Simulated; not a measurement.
Born–Oppenheimer molecular dynamics of a periodic cell of 23 atoms, Na8Li7S8 (host NaLiS, host structure P4/nmm, one Li atom removed), cell charge -1. It goes on from the last frame of an earlier run, with new velocities.

These are results of DFT PBE, scalar-relativistic, plane waves, PAW, not measurements. Settings: cutoff 420 eV, k mesh 1x1x2, fermi-dirac smearing 0.05 eV, no spin polarisation.

```json
{
  "ensemble": "NVT, Langevin thermostat",
  "time step": "1 fs",
  "steps asked": "160",
  "set temperature": "1920 K",
  "friction": "0.02 /fs",
  "seed": "690015"
}
```

Frames 1 fs apart, positions in Å.

Velocities at 120.0 fs (Å/ps):

```
Na -10.57 3.34 1.05
Na -2.37 -5.06 -5.12
Li 2.91 -14.32 7.66
Li -2.47 14.99 -6.01
S -5.05 -0.67 -12.06
S -6.25 -0.61 4.48
Na -8.98 15.62 2.84
Na -1.55 1.37 5.08
Li 9.16 4.25 -6.02
Li 3.67 -5.92 9.34
S 1.27 3.17 -6.23
S 5.05 1.86 1.18
Na 13.85 -4.05 -16.40
Na 3.94 -6.85 -5.60
Li 2.00 -8.46 -10.38
S -4.59 -8.04 -0.89
S -2.92 6.14 0.85
Na -2.43 2.48 7.67
Na 16.65 -7.20 3.84
Li 21.97 -9.86 0.07
Li 4.88 -14.51 1.46
S 6.35 6.84 6.96
S -2.54 -4.80 8.68
```

```xyz
23
Lattice="8.1789 0.0000 0.0000 0.0000 8.1789 0.0000 0.0000 0.0000 6.6090" Properties=species:S:1:pos:R:3 time_fs=120.0 energy_less_start_eV=1.464 T=1215
Na 1.526 -0.099 4.568
Na -0.089 2.047 1.969
Li 1.936 1.806 -0.048
Li 0.007 -0.095 0.372
S 2.149 0.198 1.850
S -0.143 2.103 5.567
Na 2.792 3.865 4.031
Na 0.349 5.915 2.159
Li 2.140 6.618 0.485
Li -0.096 4.120 0.011
S 2.517 4.403 1.103
S 0.278 5.969 4.878
Na 6.231 -0.522 4.018
Na 4.236 2.467 2.479
Li 5.972 1.382 0.185
S 6.468 -0.087 1.671
S 3.981 1.913 5.190
Na 6.458 4.200 4.059
Na 4.175 6.515 1.462
Li 6.404 5.967 -0.621
Li 4.559 4.004 -0.045
S 6.507 3.805 1.603
S 4.105 6.277 4.919
23
Lattice="8.1789 0.0000 0.0000 0.0000 8.1789 0.0000 0.0000 0.0000 6.6090" Properties=species:S:1:pos:R:3 time_fs=121.0 energy_less_start_eV=1.423 T=1338
Na 1.517 -0.095 4.571
Na -0.091 2.040 1.965
Li 1.941 1.791 -0.041
Li 0.003 -0.080 0.366
S 2.145 0.197 1.837
S -0.151 2.101 5.572
Na 2.782 3.881 4.034
Na 0.348 5.915 2.163
Li 2.149 6.622 0.476
Li -0.091 4.114 0.018
S 2.518 4.405 1.097
S 0.283 5.971 4.880
Na 6.245 -0.526 4.001
Na 4.240 2.460 2.473
Li 5.972 1.371 0.173
S 6.463 -0.096 1.669
S 3.979 1.919 5.191
Na 6.457 4.202 4.065
Na 4.193 6.508 1.466
Li 6.425 5.958 -0.620
Li 4.563 3.991 -0.043
S 6.513 3.811 1.609
S 4.103 6.272 4.926
23
Lattice="8.1789 0.0000 0.0000 0.0000 8.1789 0.0000 0.0000 0.0000 6.6090" Properties=species:S:1:pos:R:3 time_fs=122.0 energy_less_start_eV=1.362 T=1387
Na 1.509 -0.091 4.574
Na -0.094 2.032 1.962
Li 1.951 1.776 -0.036
Li -0.003 -0.066 0.360
S 2.142 0.196 1.821
S -0.159 2.100 5.578
Na 2.771 3.895 4.037
Na 0.350 5.916 2.168
Li 2.157 6.626 0.460
Li -0.084 4.109 0.022
S 2.520 4.405 1.091
S 0.288 5.973 4.881
Na 6.259 -0.529 3.984
Na 4.242 2.451 2.465
Li 5.971 1.362 0.162
S 6.459 -0.106 1.665
S 3.977 1.926 5.195
Na 6.457 4.205 4.072
Na 4.212 6.502 1.470
Li 6.443 5.951 -0.619
Li 4.566 3.977 -0.042
S 6.519 3.817 1.614
S 4.101 6.268 4.933
23
Lattice="8.1789 0.0000 0.0000 0.0000 8.1789 0.0000 0.0000 0.0000 6.6090" Properties=species:S:1:pos:R:3 time_fs=123.0 energy_less_start_eV=1.293 T=1372
Na 1.502 -0.088 4.577
Na -0.095 2.022 1.958
Li 1.962 1.760 -0.034
Li -0.007 -0.049 0.355
S 2.138 0.195 1.803
S -0.168 2.100 5.585
Na 2.761 3.909 4.041
Na 0.352 5.918 2.173
Li 2.166 6.634 0.442
Li -0.072 4.105 0.023
S 2.522 4.405 1.085
S 0.291 5.976 4.881
Na 6.273 -0.532 3.969
Na 4.243 2.440 2.458
Li 5.969 1.353 0.151
S 6.455 -0.115 1.661
S 3.978 1.932 5.200
Na 6.458 4.207 4.080
Na 4.231 6.496 1.474
Li 6.455 5.943 -0.615
Li 4.566 3.961 -0.042
S 6.524 3.824 1.619
S 4.099 6.264 4.941
23
Lattice="8.1789 0.0000 0.0000 0.0000 8.1789 0.0000 0.0000 0.0000 6.6090" Properties=species:S:1:pos:R:3 time_fs=124.0 energy_less_start_eV=1.235 T=1463
Na 1.496 -0.085 4.579
Na -0.097 2.013 1.955
Li 1.974 1.746 -0.035
Li -0.011 -0.030 0.354
S 2.136 0.193 1.785
S -0.177 2.100 5.592
Na 2.750 3.923 4.045
Na 0.355 5.918 2.179
Li 2.172 6.643 0.427
Li -0.060 4.101 0.022
S 2.523 4.406 1.080
S 0.293 5.982 4.880
Na 6.287 -0.533 3.954
Na 4.244 2.430 2.454
Li 5.965 1.345 0.137
S 6.449 -0.123 1.656
S 3.980 1.938 5.205
Na 6.458 4.209 4.089
Na 4.252 6.493 1.477
Li 6.466 5.934 -0.612
Li 4.564 3.945 -0.041
S 6.529 3.831 1.624
S 4.096 6.261 4.950
23
Lattice="8.1789 0.0000 0.0000 0.0000 8.1789 0.0000 0.0000 0.0000 6.6090" Properties=species:S:1:pos:R:3 time_fs=125.0 energy_less_start_eV=1.176 T=1456
Na 1.491 -0.083 4.580
Na -0.098 2.004 1.953
Li 1.991 1.737 -0.036
Li -0.013 -0.011 0.355
S 2.135 0.190 1.766
S -0.186 2.097 5.599
Na 2.740 3.938 4.048
Na 0.359 5.916 2.186
Li 2.178 6.651 0.414
Li -0.051 4.096 0.020
S 2.524 4.406 1.075
S 0.293 5.989 4.878
Na 6.300 -0.533 3.941
Na 4.245 2.422 2.449
Li 5.964 1.340 0.119
S 6.444 -0.132 1.651
S 3.982 1.944 5.212
Na 6.458 4.212 4.098
Na 4.274 6.491 1.482
Li 6.476 5.925 -0.612
Li 4.560 3.930 -0.037
S 6.535 3.841 1.629
S 4.092 6.258 4.957
23
Lattice="8.1789 0.0000 0.0000 0.0000 8.1789 0.0000 0.0000 0.0000 6.6090" Properties=species:S:1:pos:R:3 time_fs=126.0 energy_less_start_eV=1.118 T=1439
Na 1.488 -0.082 4.582
Na -0.096 1.994 1.951
Li 2.011 1.732 -0.035
Li -0.013 0.006 0.354
S 2.130 0.188 1.748
S -0.195 2.093 5.606
Na 2.729 3.955 4.053
Na 0.361 5.912 2.192
Li 2.180 6.662 0.402
Li -0.041 4.090 0.019
S 2.525 4.408 1.072
S 0.292 5.995 4.878
Na 6.313 -0.534 3.928
Na 4.246 2.415 2.443
Li 5.965 1.336 0.098
S 6.442 -0.140 1.645
S 3.985 1.949 5.217
Na 6.459 4.215 4.106
Na 4.295 6.488 1.487
Li 6.485 5.917 -0.614
Li 4.551 3.915 -0.029
S 6.543 3.852 1.633
S 4.087 6.255 4.963
23
Lattice="8.1789 0.0000 0.0000 0.0000 8.1789 0.0000 0.0000 0.0000 6.6090" Properties=species:S:1:pos:R:3 time_fs=127.0 energy_less_start_eV=1.068 T=1390
Na 1.485 -0.081 4.585
Na -0.092 1.982 1.951
Li 2.031 1.729 -0.033
Li -0.013 0.020 0.349
S 2.125 0.186 1.731
S -0.205 2.090 5.611
Na 2.720 3.972 4.060
Na 0.361 5.909 2.198
Li 2.180 6.673 0.390
Li -0.032 4.084 0.022
S 2.525 4.410 1.070
S 0.293 6.000 4.878
Na 6.325 -0.536 3.916
Na 4.246 2.408 2.437
Li 5.965 1.336 0.076
S 6.440 -0.149 1.640
S 3.987 1.954 5.221
Na 6.463 4.220 4.114
Na 4.316 6.487 1.491
Li 6.493 5.911 -0.615
Li 4.538 3.897 -0.020
S 6.552 3.862 1.635
S 4.082 6.253 4.969
23
Lattice="8.1789 0.0000 0.0000 0.0000 8.1789 0.0000 0.0000 0.0000 6.6090" Properties=species:S:1:pos:R:3 time_fs=128.0 energy_less_start_eV=1.030 T=1482
Na 1.482 -0.079 4.586
Na -0.088 1.970 1.951
Li 2.053 1.728 -0.034
Li -0.010 0.033 0.342
S 2.120 0.184 1.714
S -0.214 2.087 5.615
Na 2.711 3.991 4.067
Na 0.358 5.908 2.205
Li 2.183 6.684 0.381
Li -0.026 4.077 0.027
S 2.524 4.412 1.066
S 0.293 6.005 4.875
Na 6.336 -0.537 3.904
Na 4.247 2.401 2.431
Li 5.963 1.335 0.050
S 6.438 -0.157 1.634
S 3.990 1.959 5.224
Na 6.467 4.226 4.122
Na 4.337 6.484 1.497
Li 6.498 5.903 -0.617
Li 4.523 3.879 -0.012
S 6.559 3.872 1.638
S 4.078 6.252 4.975
```

Of the whole run (160 fs, mean temperature of the second half 1680 K): The mean temperature of the second half is 12 % below the set value. A run of 0.16 ps of so small a system gives no equilibrium averages. Limits of this set-up: coarse k mesh, charged cell in a uniform background, uncorrected.

Run time: 9.6 min on 1 thread of Arm Neoverse V2, with other jobs on the host, peak memory 0.65 GiB.
